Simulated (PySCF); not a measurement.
# B₂H₆OSSi: electronic excitations at several levels of theory, part 2 of 2

PySCF 2.14.0. Atoms count from 0. The steps go on from the part before.

## Step 9: Excited states and response: wB97X-D/def2-SVPD

Job settings and geometry (Å):

```
{"job": {"kind": "uv", "xc": "wB97X-D", "basis": "def2-SVPD", "ip": true}, "charge": 0, "multiplicity": 1}
B      1.776020     0.802555     0.307834
O      1.111869    -0.163121    -0.336243
B      0.468868    -1.137989    -0.989719
S     -1.321587    -1.390829    -0.868902
Si    -1.884457     0.185333     0.496729
H      2.197058     0.570191     1.417509
H      1.921610     1.870424    -0.241411
H      1.083136    -1.896260    -1.698583
H     -1.203315     0.018348     1.813368
H     -3.358441     0.062976     0.668472
H     -1.547422     1.525248    -0.066101
```

Level: TDDFT wB97X-D/def2-SVPD, vertical, gas phase, core orbitals frozen in the response.

The program printed:

```text
coarse grid: 10232 points
cycle   1  E = -815.8048737141  dE =  3.232e-01  |g| = 5.995e-01  |ddm| = 4.099e+00
cycle   2  E = -815.7965155040  dE =  8.358e-03  |g| = 7.090e-01  |ddm| = 1.414e+00
cycle   3  E = -815.8854414571  dE = -8.893e-02  |g| = 6.440e-02  |ddm| = 5.798e-01
cycle   4  E = -815.8865056265  dE = -1.064e-03  |g| = 2.954e-02  |ddm| = 1.740e-01
cycle   5  E = -815.8867828226  dE = -2.772e-04  |g| = 3.317e-03  |ddm| = 6.262e-02
cycle   6  E = -815.8867877550  dE = -4.932e-06  |g| = 1.063e-03  |ddm| = 1.418e-02
final grid: 89528 points
cycle   7  E = -815.9833960009  dE = -6.808e-05  |g| = 4.163e-03  |ddm| = 1.119e-01
cycle   8  E = -815.9833987225  dE = -2.722e-06  |g| = 2.716e-03  |ddm| = 2.057e-02
cycle   9  E = -815.9834003571  dE = -1.635e-06  |g| = 8.264e-04  |ddm| = 4.593e-03
cycle  10  E = -815.9834004842  dE = -1.271e-07  |g| = 2.721e-04  |ddm| = 1.194e-03
cycle  11  E = -815.9834005050  dE = -2.079e-08  |g| = 5.392e-05  |ddm| = 6.148e-04
cycle  12  E = -815.9834005062  dE = -1.256e-09  |g| = 1.211e-05  |ddm| = 1.858e-04
cycle  13  E = -815.9834005063  dE = -9.027e-11  |g| = 4.033e-06  |ddm| = 4.642e-05
converged SCF energy = -815.9834005063

Static polarisability (au): isotropic 81.580, principal 65.312 87.148 92.281

Singlet excitations
state   eV       nm        f      main configurations
  1   5.9072    209.9   0.00073   H->L 0.49, H-2->L 0.46
  2   6.2909    197.1   0.15008   H->L+1 0.95
  3   6.6312    187.0   0.01399   H->L+2 0.73
  4   6.8830    180.1   0.00643   H-1->L+1 0.71, H-3->L+1 0.18
  5   7.1719    172.9   0.00402   H-2->L 0.33, H->L 0.32, H->L+4 0.12
  6   7.3098    169.6   0.00534   H->L+3 0.50, H-2->L 0.12, H->L 0.11
  7   7.3619    168.4   0.01050   H-3->L+1 0.65, H-1->L+1 0.19, H->L+3 0.12
  8   7.7331    160.3   0.00649   H->L+4 0.38, H->L+5 0.16, H->L+3 0.11
  9   7.8214    158.5   0.21013   H-1->L 0.62, H-3->L 0.27
 10   7.9982    155.0   0.02500   H-1->L+2 0.46, H-2->L+1 0.18, H-3->L 0.09

Triplet excitations (Tamm-Dancoff, eV): 5.4534 5.4948 6.3080 6.4683
Vertical ionisation energy (delta-SCF) = 9.8881 eV
```

Wall time 40 s (1 thread of Arm Neoverse V1, shared host); peak memory 0.8 GiB.

This run: HOMO -9.61 eV, LUMO 0.82 eV; lowest singlet 5.91 eV.

## Step 10: Ultraviolet spectrum: LC-wPBE/def2-SVPD

Same as in step 9 but for these lines:

```diff
@@ -1,2 +1,2 @@
-{"job": {"kind": "uv", "xc": "wB97X-D", "basis": "def2-SVPD", "ip": true}, "charge": 0, "multiplicity": 1}
+{"job": {"kind": "uv", "xc": "LC-wPBE", "basis": "def2-SVPD", "ip": true}, "charge": 0, "multiplicity": 1}
 B      1.776020     0.802555     0.307834
```

With the program's defaults for keys left out, this is: TDDFT LC-wPBE/def2-SVPD, vertical, gas phase, core orbitals frozen in the response.

The program printed:

```text
coarse grid: 10232 points
cycle   1  E = -815.5194301353  dE =  3.613e-01  |g| = 5.943e-01  |ddm| = 4.077e+00
cycle   2  E = -815.5413579150  dE = -2.193e-02  |g| = 6.119e-01  |ddm| = 1.548e+00
cycle   3  E = -815.6059711195  dE = -6.461e-02  |g| = 6.850e-02  |ddm| = 5.498e-01
cycle   4  E = -815.6073343397  dE = -1.363e-03  |g| = 2.847e-02  |ddm| = 1.759e-01
cycle   5  E = -815.6076120865  dE = -2.777e-04  |g| = 3.850e-03  |ddm| = 7.071e-02
cycle   6  E = -815.6076182494  dE = -6.163e-06  |g| = 1.241e-03  |ddm| = 1.745e-02
final grid: 89528 points
cycle   7  E = -815.7305936165  dE = -2.951e-05  |g| = 3.398e-03  |ddm| = 6.008e-02
cycle   8  E = -815.7305955721  dE = -1.956e-06  |g| = 2.328e-03  |ddm| = 1.116e-02
cycle   9  E = -815.7305966244  dE = -1.052e-06  |g| = 4.432e-04  |ddm| = 3.902e-03
cycle  10  E = -815.7305966700  dE = -4.555e-08  |g| = 2.089e-04  |ddm| = 7.144e-04
cycle  11  E = -815.7305966830  dE = -1.306e-08  |g| = 3.805e-05  |ddm| = 4.462e-04
cycle  12  E = -815.7305966840  dE = -9.422e-10  |g| = 1.155e-05  |ddm| = 1.536e-04
converged SCF energy = -815.7305966840

Static polarisability (au): isotropic 79.752, principal 64.077 85.107 90.072

Singlet excitations
state   eV       nm        f      main configurations
  1   5.9819    207.3   0.00041   H-3->L 0.55, H->L 0.31
  2   6.5418    189.5   0.16056   H->L+1 0.92
  3   6.8936    179.9   0.00446   H->L+3 0.32, H-1->L+1 0.19, H-2->L+1 0.13
  4   7.0223    176.6   0.01380   H-1->L+1 0.38, H-2->L+1 0.19, H->L+3 0.18
  5   7.5912    163.3   0.00287   H-2->L+1 0.34, H-1->L+1 0.18, H->L+2 0.10
  6   7.6900    161.2   0.02092   H-2->L+1 0.27, H->L+2 0.15, H-1->L+1 0.14
  7   8.0435    154.1   0.00457   H->L+2 0.21, H->L 0.20, H-3->L 0.14
  8   8.1615    151.9   0.00669   H->L 0.27, H->L+5 0.26, H-3->L 0.10
  9   8.3601    148.3   0.21751   H-1->L 0.39, H-2->L 0.32
 10   8.4008    147.6   0.08923   H-1->L+3 0.41, H-1->L 0.13, H-1->L+2 0.08

Triplet excitations (Tamm-Dancoff, eV): 5.3504 5.5602 6.3709 6.5021
Vertical ionisation energy (delta-SCF) = 10.0073 eV
```

It took 50 s on 1 thread of Arm Neoverse V1, shared host; peak memory 0.77 GiB.

In short: HOMO -10.43 eV, LUMO 1.16 eV; lowest singlet 5.98 eV.

## Step 11: Excited states and response: PBE0/6-31G*

Same as in step 10 but for these lines:

```diff
@@ -1,2 +1,2 @@
-{"job": {"kind": "uv", "xc": "LC-wPBE", "basis": "def2-SVPD", "ip": true}, "charge": 0, "multiplicity": 1}
+{"job": {"kind": "uv", "xc": "PBE0", "basis": "6-31G*"}, "charge": 0, "multiplicity": 1}
 B      1.776020     0.802555     0.307834
```

Level: TDDFT PBE0/6-31G*, vertical, gas phase, core orbitals frozen in the response.

The program printed:

```text
coarse grid: 10232 points
cycle   1  E = -815.8560817019  dE =  2.950e-01  |g| = 5.436e-01  |ddm| = 2.944e+00
cycle   2  E = -815.7548475534  dE =  1.012e-01  |g| = 9.108e-01  |ddm| = 1.053e+00
cycle   3  E = -815.9150961444  dE = -1.602e-01  |g| = 7.908e-02  |ddm| = 6.768e-01
cycle   4  E = -815.9165520831  dE = -1.456e-03  |g| = 3.184e-02  |ddm| = 1.398e-01
cycle   5  E = -815.9169023493  dE = -3.503e-04  |g| = 3.359e-03  |ddm| = 4.880e-02
cycle   6  E = -815.9169058694  dE = -3.520e-06  |g| = 1.230e-03  |ddm| = 6.089e-03
final grid: 89528 points
cycle   7  E = -815.8636008532  dE = -1.293e-05  |g| = 6.072e-03  |ddm| = 2.001e-02
cycle   8  E = -815.8635956624  dE =  5.191e-06  |g| = 8.158e-03  |ddm| = 1.280e-02
cycle   9  E = -815.8636099634  dE = -1.430e-05  |g| = 9.585e-04  |ddm| = 6.805e-03
cycle  10  E = -815.8636101920  dE = -2.286e-07  |g| = 1.901e-04  |ddm| = 1.180e-03
cycle  11  E = -815.8636102024  dE = -1.036e-08  |g| = 3.295e-05  |ddm| = 2.688e-04
cycle  12  E = -815.8636102026  dE = -2.485e-10  |g| = 1.536e-05  |ddm| = 5.408e-05
converged SCF energy = -815.8636102026

Static polarisability (au): isotropic 67.980, principal 48.618 72.391 82.931

Singlet excitations
state   eV       nm        f      main configurations
  1   5.7372    216.1   0.00025   H->L 0.84, H-2->L 0.16
  2   6.3401    195.6   0.15356   H->L+1 0.96
  3   6.4370    192.6   0.00945   H->L+2 0.96
  4   6.7177    184.6   0.00003   H-2->L 0.81, H->L 0.16
  5   6.9077    179.5   0.00071   H-1->L+1 0.84, H-3->L+1 0.11
  6   7.3871    167.8   0.16138   H-1->L 0.88, H-3->L+1 0.08
  7   7.3991    167.6   0.02248   H-3->L+1 0.79, H-1->L+1 0.11
  8   7.5766    163.6   0.00501   H-3->L 0.96
  9   7.7870    159.2   0.03072   H-1->L+2 0.53, H-2->L+1 0.41
 10   7.8274    158.4   0.00091   H->L+3 0.97

Triplet excitations (Tamm-Dancoff, eV): 5.3693 5.4054 6.0677 6.3859
```

It took 8.3 s on 1 thread of Arm Neoverse V1, shared host; peak memory 0.49 GiB.

Key values: HOMO -7.70 eV, LUMO -0.64 eV; lowest singlet 5.74 eV.

## Step 12: Ultraviolet spectrum: PBE0/def2-SVP

Same as in step 11 but for these lines:

```diff
@@ -1,2 +1,2 @@
-{"job": {"kind": "uv", "xc": "PBE0", "basis": "6-31G*"}, "charge": 0, "multiplicity": 1}
+{"job": {"kind": "uv", "xc": "PBE0", "basis": "def2-SVP"}, "charge": 0, "multiplicity": 1}
 B      1.776020     0.802555     0.307834
```

Level: TDDFT PBE0/def2-SVP, vertical, gas phase, core orbitals frozen in the response.

The program printed:

```text
coarse grid: 10232 points
cycle   1  E = -815.4417934403  dE =  2.607e-01  |g| = 5.348e-01  |ddm| = 3.262e+00
cycle   2  E = -815.3444224423  dE =  9.737e-02  |g| = 8.952e-01  |ddm| = 1.034e+00
cycle   3  E = -815.4978657720  dE = -1.534e-01  |g| = 7.918e-02  |ddm| = 6.536e-01
cycle   4  E = -815.4992484949  dE = -1.383e-03  |g| = 3.250e-02  |ddm| = 1.317e-01
cycle   5  E = -815.4995925647  dE = -3.441e-04  |g| = 3.148e-03  |ddm| = 4.659e-02
cycle   6  E = -815.4995955088  dE = -2.944e-06  |g| = 1.382e-03  |ddm| = 5.999e-03
final grid: 89528 points
cycle   7  E = -815.5965444630  dE = -1.952e-05  |g| = 6.603e-03  |ddm| = 2.211e-02
cycle   8  E = -815.5965366330  dE =  7.830e-06  |g| = 9.384e-03  |ddm| = 1.339e-02
cycle   9  E = -815.5965540597  dE = -1.743e-05  |g| = 1.051e-03  |ddm| = 7.391e-03
cycle  10  E = -815.5965543410  dE = -2.813e-07  |g| = 1.806e-04  |ddm| = 1.322e-03
cycle  11  E = -815.5965543510  dE = -9.967e-09  |g| = 3.553e-05  |ddm| = 2.624e-04
cycle  12  E = -815.5965543513  dE = -3.010e-10  |g| = 1.604e-05  |ddm| = 5.568e-05
converged SCF energy = -815.5965543513

Static polarisability (au): isotropic 70.452, principal 52.462 75.337 83.557

Singlet excitations
state   eV       nm        f      main configurations
  1   5.5600    223.0   0.00037   H->L 0.85, H-2->L 0.15
  2   6.1929    200.2   0.14593   H->L+1 0.96
  3   6.5382    189.6   0.00014   H-2->L 0.83, H->L 0.15
  4   6.6498    186.4   0.00379   H->L+2 0.86
  5   6.8062    182.2   0.00330   H-1->L+1 0.78, H->L+2 0.10, H-3->L+1 0.09
  6   7.2084    172.0   0.09869   H-1->L 0.66, H-3->L+1 0.29
  7   7.2146    171.9   0.05470   H-3->L+1 0.57, H-1->L 0.30, H-1->L+1 0.09
  8   7.3696    168.2   0.00744   H-3->L 0.96
  9   7.5967    163.2   0.00131   H->L+3 0.98
 10   7.6419    162.2   0.11573   H-2->L+1 0.94

Triplet excitations (Tamm-Dancoff, eV): 5.1732 5.2430 6.2145 6.2549
```

Run time: 10 s. Hardware: 1 thread of Arm Neoverse V1, shared host; peak memory 0.55 GiB.

Key values: HOMO -7.75 eV, LUMO -0.89 eV; lowest singlet 5.56 eV.

## Step 13: Side by side: electronic excitations

Excitations and ground-state properties, with basis size and wall time:

```csv
run,lowest singlet (eV),brightest (eV),f,gap (eV),α (Å³),μ (D),functions,time
LDA/def2-SVPD,4.45,5.36,0.097,4.40,13.23,0.88,162,88 s
PBE/def2-SVPD,4.62,5.48,0.107,4.58,12.94,0.85,162,1.7 min
B3LYP/def2-SVPD,5.33,6.87,0.144,6.28,12.40,0.91,162,52 s
PBE0/def2-SVPD,5.50,7.11,0.162,6.75,12.29,0.95,162,31 s
BHandHLYP/def2-SVPD,6.07,8.01,0.223,8.75,11.79,1.02,162,34 s
CAM-B3LYP/def2-SVPD,5.77,7.71,0.205,9.05,12.14,0.98,162,59 s
wB97X-D/def2-SVPD,5.91,7.82,0.210,10.42,12.09,1.04,162,40 s
LC-wPBE/def2-SVPD,5.98,8.36,0.218,11.59,11.82,1.07,162,50 s
PBE0/6-31G*,5.74,7.39,0.161,7.06,10.07,1.21,90,8.3 s
PBE0/def2-SVP,5.56,6.19,0.146,6.86,10.44,0.99,108,10 s
```

## Step 14: Summary of results

This closing draws on all 2 parts.

| quantity | value |
| --- | --- |
| point group | Cs |
| rotational constants (main isotopes) | 4.37, 2.27, 1.54 GHz |
| lowest singlet (LDA/def2-SVPD) | 4.45 eV (279 nm), f = 0.001 |
| brightest single state of those computed | state 2, 5.36 eV, f = 0.097 |
| lowest triplet | 4.33 eV |
| vertical ionisation energy (ΔSCF) | 9.49 eV |
| vertical electron affinity (ΔSCF) | -0.14 eV (unbound: the value hangs on the basis) |
| range of the lowest singlet | 4.45 to 6.07 eV |

Single values in the summary come from the first run of each kind that ended normally (LDA/def2-SVPD), which need not be the best level. Relaxing lowered the energy by 0.183 eV in 5 steps; the close pair that moved most is B2–S3, from 1.755 to 1.812 Å. No frequency check was run at this level, so the end point may be a saddle. The first singlet state (HOMO→LUMO 0.99) lies at 4.45 eV and is dark; of the 10 states computed, the strongest absorption comes from state 2 at 5.36 eV. The lowest triplet lies 0.12 eV below the lowest singlet (triplets in Tamm-Dancoff, singlets in full TDDFT). The orbital energy would give 6.74 eV for ionisation, ΔSCF gives 9.49 eV. The lowest singlet runs from 4.45 eV (LDA/def2-SVPD) to 6.07 eV (BHandHLYP/def2-SVPD), while the orbital gap spans 4.40 to 11.59 eV. The lowest state need not be the same one in every run. The runs solved for a few states only, so the brightest column depends on that window.
